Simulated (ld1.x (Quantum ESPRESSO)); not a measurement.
# Nd: generating and testing a TM potential, part 2 of 2

Do these settings give a usable potential? It is generated, then checked for transferability, scattering, ghosts and hardness.

ld1.x (Quantum ESPRESSO) 7.5; PBE, scalar-relativistic. Step numbers count through all parts.

## 3. Configuration tests

The input, Nd.test.in:

```
 &input
   title='Nd', zed=60., rel=1, dft='PBE', iswitch=2,
   config='[Xe] 4f4 5d0 6s1.5 6p0'
 /
 &test
   file_pseudo='Nd.UPF', nconf=8,
   configts(1)='4f4 5s2 5p6 5d0 6s1.5 6p0',
   configts(2)='4f4 5s2 5p6 5d0 6s2 6p0',
   configts(3)='4f4 5s2 5p6 5d0 6s1 6p0',
   configts(4)='4f4 5s2 5p6 5d0 6s0 6p0',
   configts(5)='4f4 5s2 5p6 5d0.5 6s1.5 6p0',
   configts(6)='4f4 5s2 5p6 5d1 6s0 6p0',
   configts(7)='4f4 5s2 5p6 5d0 6s0 6p2',
   configts(8)='4f3 5s2 5p6 5d0 6s0 6p0'
 /
```

Launch:

```
ld1.x < Nd.test.in > Nd.test.out
```

Nd.test.out, the pseudopotential blocks, each with the warnings that came before it:

```text
     ---------------------- Testing the pseudopotential ----------------------

     Nd
     scalar relativistic calculation

     atomic number is 60.00   valence charge is 14.00
     dft =PBE   lsd =0 sic =0 latt =0  beta=0.20 tr2=1.0E-14
     mesh =1257 r(mesh) = 100.04854 xmin = -7.00 dx = 0.01250

     n l     nl             e AE (Ry)        e PS (Ry)    De AE-PS (Ry)
     4 3     4F   1( 4.00)       -0.33488       -0.33481       -0.00007
     1 0     5S   1( 2.00)       -3.18268       -3.18269        0.00000
     2 1     5P   1( 6.00)       -1.83202       -1.83203        0.00000
     3 2     5D   1( 0.00)       -0.33034       -0.33034       -0.00000
     2 0     6S   1( 1.50)       -0.42454       -0.42155       -0.00299
     3 1     6P   1( 0.00)       -0.23197       -0.23291        0.00094

     eps = 4.6E-15  iter = 15

     Etot =  -19247.806210 Ry,   -9623.903105 Ha, -261879.744587 eV
     Etotps =  -188.287357 Ry,     -94.143678 Ha,   -2561.779993 eV

     Ekin =     107.571697 Ry,      53.785849 Ha,    1463.587501 eV
     Encl =    -237.232370 Ry,    -118.616185 Ha,   -3227.710820 eV
     Ehrt =      98.535185 Ry,      49.267592 Ha,    1340.639484 eV
     Ecxc =     -94.033494 Ry,     -47.016747 Ha,   -1279.390866 eV
     (Ecc =     -72.895087 Ry,     -36.447543 Ha,    -991.788181 eV)
     Epseu=     -63.128375 Ry,     -31.564187 Ha,    -858.905292 eV

     ---------------------- End of pseudopotential test ----------------------

     ---------------------- Testing the pseudopotential ----------------------

     Nd
     [...]
     n l     nl             e AE (Ry)        e PS (Ry)    De AE-PS (Ry)
     4 3     4F   1( 4.00)       -0.12871       -0.12619       -0.00252
     1 0     5S   1( 2.00)       -2.97396       -2.97205       -0.00192
     2 1     5P   1( 6.00)       -1.62347       -1.62166       -0.00181
     3 2     5D   1( 0.00)       -0.14092       -0.13673       -0.00419
     2 0     6S   1( 2.00)       -0.25737       -0.24771       -0.00966  !
     3 1     6P   1( 0.00)       -0.09054       -0.08387       -0.00666  !

     eps = 2.9E-15  iter = 15

     Etot =  -19247.976098 Ry,   -9623.988049 Ha, -261882.056035 eV
     Etotps =  -188.454055 Ry,     -94.227027 Ha,   -2564.048039 eV
     dEtot_ae =      -0.169888 Ry
     dEtot_ps =      -0.166698 Ry,   Delta E=      -0.003190 Ry

     [...]
     ---------------------- End of pseudopotential test ----------------------

     ---------------------- Testing the pseudopotential ----------------------

     Nd
     [...]
     n l     nl             e AE (Ry)        e PS (Ry)    De AE-PS (Ry)
     4 3     4F   1( 4.00)       -0.56207       -0.56485        0.00278
     1 0     5S   1( 2.00)       -3.41257       -3.41467        0.00210
     2 1     5P   1( 6.00)       -2.06109       -2.06317        0.00207
     3 2     5D   1( 0.00)       -0.53759       -0.54244        0.00485
     2 0     6S   1( 1.00)       -0.60255       -0.60849        0.00594  !
     3 1     6P   1( 0.00)       -0.38499       -0.39722        0.01223  !

     eps = 6.0E-15  iter = 14

     Etot =  -19247.549946 Ry,   -9623.774973 Ha, -261876.257938 eV
     Etotps =  -188.030325 Ry,     -94.015163 Ha,   -2558.282903 eV
     dEtot_ae =       0.256264 Ry
     dEtot_ps =       0.257031 Ry,   Delta E=      -0.000767 Ry

     [...]
     ---------------------- End of pseudopotential test ----------------------

     ---------------------- Testing the pseudopotential ----------------------

     Nd
     [...]
     n l     nl             e AE (Ry)        e PS (Ry)    De AE-PS (Ry)
     4 3     4F   1( 4.00)       -1.07123       -1.07725        0.00602  !
     1 0     5S   1( 2.00)       -3.92700       -3.93020        0.00319
     2 1     5P   1( 6.00)       -2.57111       -2.57499        0.00388
     3 2     5D   1( 0.00)       -0.99726       -1.01008        0.01282  !
     2 0     6S   1( 0.00)       -0.98448       -1.01102        0.02654  !
     3 1     6P   1( 0.00)       -0.70745       -0.75792        0.05047  !

     eps = 7.6E-15  iter =  9

     Etot =  -19246.757139 Ry,   -9623.378569 Ha, -261865.471244 eV
     Etotps =  -187.223318 Ry,     -93.611659 Ha,   -2547.303010 eV
     dEtot_ae =       1.049071 Ry
     dEtot_ps =       1.064039 Ry,   Delta E=      -0.014967 Ry

     [...]
     ---------------------- End of pseudopotential test ----------------------

     ---------------------- Testing the pseudopotential ----------------------

     Nd
     [...]
     n l     nl             e AE (Ry)        e PS (Ry)    De AE-PS (Ry)
     4 3     4F   1( 4.00)       -0.08461       -0.08351       -0.00110
     1 0     5S   1( 2.00)       -2.92586       -2.92319       -0.00267
     2 1     5P   1( 6.00)       -1.57855       -1.57526       -0.00329
     3 2     5D   1( 0.50)       -0.11447       -0.10992       -0.00455
     2 0     6S   1( 1.50)       -0.24048       -0.23265       -0.00783  !
     3 1     6P   1( 0.00)       -0.08205       -0.07679       -0.00526  !

     eps = 2.9E-15  iter = 13

     Etot =  -19247.915433 Ry,   -9623.957716 Ha, -261881.230634 eV
     Etotps =  -188.395488 Ry,     -94.197744 Ha,   -2563.251193 eV
     dEtot_ae =      -0.109222 Ry
     dEtot_ps =      -0.108131 Ry,   Delta E=      -0.001091 Ry

     [...]
     ---------------------- End of pseudopotential test ----------------------

     ---------------------- Testing the pseudopotential ----------------------

     Nd
     [...]
     n l     nl             e AE (Ry)        e PS (Ry)    De AE-PS (Ry)
     4 3     4F   1( 4.00)       -0.43458       -0.44681        0.01223  !
     1 0     5S   1( 2.00)       -3.27773       -3.28402        0.00629  !
     2 1     5P   1( 6.00)       -1.93466       -1.93919        0.00453
     3 2     5D   1( 1.00)       -0.45042       -0.45940        0.00898  !
     2 0     6S   1( 0.00)       -0.54293       -0.55644        0.01351  !
     3 1     6P   1( 0.00)       -0.34061       -0.36093        0.02032  !

     eps = 9.9E-15  iter = 10

     Etot =  -19247.470955 Ry,   -9623.735477 Ha, -261875.183201 eV
     Etotps =  -187.948022 Ry,     -93.974011 Ha,   -2557.163104 eV
     dEtot_ae =       0.335256 Ry
     dEtot_ps =       0.339335 Ry,   Delta E=      -0.004079 Ry

     [...]
     ---------------------- End of pseudopotential test ----------------------

     BEWARE! Errors in PS-KS equations
     ---------------------- Testing the pseudopotential ----------------------

     Nd
     [...]
     n l     nl             e AE (Ry)        e PS (Ry)    De AE-PS (Ry)
     4 3     4F   1( 4.00)       -0.29599       -0.28530       -0.01069  !
     1 0     5S   1( 2.00)       -3.14834       -3.13616       -0.01218  !
     2 1     5P   1( 6.00)       -1.79535       -1.78377       -0.01159  !
     3 2     5D   1( 0.00)       -0.26891       -0.26128       -0.00764  !
     2 0     6S   1( 0.00)       -0.34713       -0.33637       -0.01076  !
     3 1     6P   1( 2.00)       -0.16395       -0.15154       -0.01241  !

     eps = 6.4E-15  iter = 15

     Etot =  -19247.625972 Ry,   -9623.812986 Ha, -261877.292326 eV
     Etotps =  -188.104366 Ry,     -94.052183 Ha,   -2559.290275 eV
     dEtot_ae =       0.180238 Ry
     dEtot_ps =       0.182991 Ry,   Delta E=      -0.002753 Ry

     [...]
     ---------------------- End of pseudopotential test ----------------------

     ---------------------- Testing the pseudopotential ----------------------

     Nd
     [...]
     n l     nl             e AE (Ry)        e PS (Ry)    De AE-PS (Ry)
     4 3     4F   1( 3.00)       -2.26253       -2.27988        0.01735  !
     1 0     5S   1( 2.00)       -4.95712       -4.96585        0.00874  !
     2 1     5P   1( 6.00)       -3.53154       -3.53490        0.00336
     3 2     5D   1( 0.00)       -1.77290       -1.77335        0.00046
     2 0     6S   1( 0.00)       -1.56798       -1.59884        0.03085  !
     3 1     6P   1( 0.00)       -1.21126       -1.27615        0.06488  !

     eps = 2.7E-15  iter = 14

     Etot =  -19245.107187 Ry,   -9622.553593 Ha, -261843.022501 eV
     Etotps =  -185.564474 Ry,     -92.782237 Ha,   -2524.733284 eV
     dEtot_ae =       2.699024 Ry
     dEtot_ps =       2.722883 Ry,   Delta E=      -0.023859 Ry

     [...]
     ---------------------- End of pseudopotential test ----------------------
```

1 test gave no usable energy difference (4f4 5s2 5p6 5d0 6s0 6p2).

Energies count from the reference configuration 4f4 5s2 5p6 5d0 6s1.5 6p0; the error is all-electron less pseudo.

| valence configuration | charge | ΔE all-electron (eV) | error AE − PS (meV) |
| --- | --- | --- | --- |
| 4f4 5s2 5p6 5d0 6s2 6p0 | 0 | -2.311 | -43 |
| 4f4 5s2 5p6 5d0 6s1 6p0 | +1 | 3.487 | -10 |
| 4f4 5s2 5p6 5d0 6s0 6p0 | +2 | 14.273 | -204 |
| 4f4 5s2 5p6 5d0.5 6s1.5 6p0 | 0 | -1.486 | -15 |
| 4f4 5s2 5p6 5d1 6s0 6p0 | +1 | 4.561 | -55 |
| 4f3 5s2 5p6 5d0 6s0 6p0 | +3 | 36.722 | -325 |

## 4. Scattering by logarithmic derivatives

Taken from the files of the generation run. The phase is arctan(r·u′/u) with u = r·R, unwrapped, with energies in Ry. A pole is an energy at which the radial function vanishes at the test radius. The pseudo phase is shifted by a multiple of π to meet the all-electron one at the reference energy. Levels narrower than the energy grid can be missing from the poles. The last column is the largest difference on the grid between −1 and +1 Ry.

| channel | radius (bohr) | reference (Ry) | poles AE | poles PS | window around the reference with phases within 0.05 rad (Ry) | largest difference near zero (rad) |
| --- | --- | --- | --- | --- | --- | --- |
| s | 3.04 | -3.18 | -3.12, 2.42 | -3.12, 2.40 | below 0.0 | 0.047 |
| p | 3.04 | -1.83 | -1.64, 3.65 | -1.64, 3.30 | below 0.5 | 0.126 |
| d | 3.04 | -0.33 | 0.47 | 0.47 | below 2.2 | 0.003 |
| f | 3.04 | -0.33 | -0.28, 3.10 | -0.28, 3.46 | below 0.8 | 0.089 |

Phases (rad) along the scan:

| E (Ry) | p AE | p PS | d AE | d PS |
| --- | --- | --- | --- | --- |
| -5.00 | 1.406 | 1.406 | 1.417 | 1.417 |
| -4.48 | 1.393 | 1.393 | 1.407 | 1.407 |
| -3.96 | 1.376 | 1.376 | 1.395 | 1.395 |
| -3.44 | 1.352 | 1.352 | 1.380 | 1.380 |
| -2.92 | 1.310 | 1.310 | 1.360 | 1.360 |
| -2.40 | 1.198 | 1.198 | 1.331 | 1.331 |
| -1.88 | -1.061 | -1.061 | 1.287 | 1.286 |
| -1.36 | -1.697 | -1.697 | 1.201 | 1.201 |
| -0.84 | -1.804 | -1.805 | 0.946 | 0.946 |
| -0.32 | -1.912 | -1.915 | -0.659 | -0.659 |
| 0.20 | -2.114 | -2.128 | -1.462 | -1.463 |
| 0.72 | -2.738 | -2.826 | -1.635 | -1.637 |
| 1.24 | -3.958 | -4.044 | -1.743 | -1.748 |
| 1.76 | -4.399 | -4.439 | -1.875 | -1.889 |
| 2.28 | -4.554 | -4.582 | -2.167 | -2.237 |
| 2.80 | -4.634 | -4.660 | -3.277 | -3.555 |
| 3.32 | -4.686 | -4.714 | -4.240 | -4.327 |
| 3.84 | -4.726 | -4.761 | -4.486 | -4.527 |
| 4.36 | -4.762 | -4.813 | -4.587 | -4.616 |
| 4.88 | -4.799 | -4.887 | -4.646 | -4.671 |

## 5. Plane-wave convergence, by spherical Bessel functions

A separate test, outside the generator: the pseudo-atom's Hamiltonian at the reference potential is diagonalised in spherical Bessel functions j_l(qr) that vanish at 20 bohr, with q² up to the cutoff.

All-electron valence levels (Ry): 5s -3.1827, 6s -0.4245, 5p -1.8320, 6p -0.2320, 5d -0.3303, 4f -0.3349. The lowest levels of each channel (Ry) by cutoff; the last column sums, over occupied levels, occupation times the distance from the level at 400 Ry. A positive value at high cutoff is not a bound level.

| cutoff (Ry) | s #1 | s #2 | p #1 | p #2 | d #1 | f #1 | Σ f·Δε (mRy) |
| --- | --- | --- | --- | --- | --- | --- | --- |
| 8 | -3.0610 | -0.4061 | -1.8067 | -0.2288 | -0.3092 | 0.0082 | 1790.7 |
| 18 | -3.1751 | -0.4202 | -1.8315 | -0.2329 | -0.3303 | 0.0082 | 1392.1 |
| 35 | -3.1810 | -0.4212 | -1.8320 | -0.2329 | -0.3303 | 0.0081 | 1375.6 |
| 55 | -3.1825 | -0.4215 | -1.8320 | -0.2329 | -0.3303 | 0.0081 | 1371.9 |
| 90 | -3.1827 | -0.4215 | -1.8320 | -0.2329 | -0.3303 | 0.0080 | 1371.0 |
| 140 | -3.1827 | -0.4215 | -1.8320 | -0.2329 | -0.3303 | -0.0275 | 1228.8 |
| 230 | -3.1827 | -0.4215 | -1.8320 | -0.2329 | -0.3303 | -0.3326 | 8.6 |
| 300 | -3.1827 | -0.4215 | -1.8320 | -0.2329 | -0.3303 | -0.3346 | 0.5 |
| 400 | -3.1827 | -0.4215 | -1.8320 | -0.2329 | -0.3303 | -0.3347 | 0.0 |

The sum stays within 10 mRy from 230 Ry and within 1 mRy from 300 Ry. The sum leaves out empty levels, which can need more. Ghost test: no level below the all-electron spectrum of its channel (s, p, d, f tested).

## 6. Results

The summary covers parts 1 to 2.

| quantity | value |
| --- | --- |
| cutoffs for 10 and 1 mRy, occupied levels | 230 Ry and 300 Ry |
| bound ghosts | none found |
| largest miss of a reference level | 41 meV (6s) |
| largest test error (AE − PS) | -325 meV, for 4f3 5s2 5p6 5d0 6s0 6p0 (1 test unsolved) |
| largest phase difference near zero energy, channels read | 0.126 rad |

In words: Already in the reference configuration the 6s level is off by 41 meV; it has no partial wave or projector of its own. By total energies transferability is poor: the largest error is 325 meV on 36.7 eV, for 4f3 5s2 5p6 5d0 6s0 6p0. Of the tests 1 gave no usable energy difference, which is a warning in itself. By its cutoff, 230 Ry for the looser tolerance, it is very hard. The slowest occupied level is 4f: taken alone it needs 260 Ry to come within 1 mRy, against 40 Ry for 5s. It is free of bound ghosts as far as tested. Of the channels read, p scatters worst near zero energy, by up to 0.13 rad.

The calculation behind this took 2 s of wall time on one thread (processor not recorded).
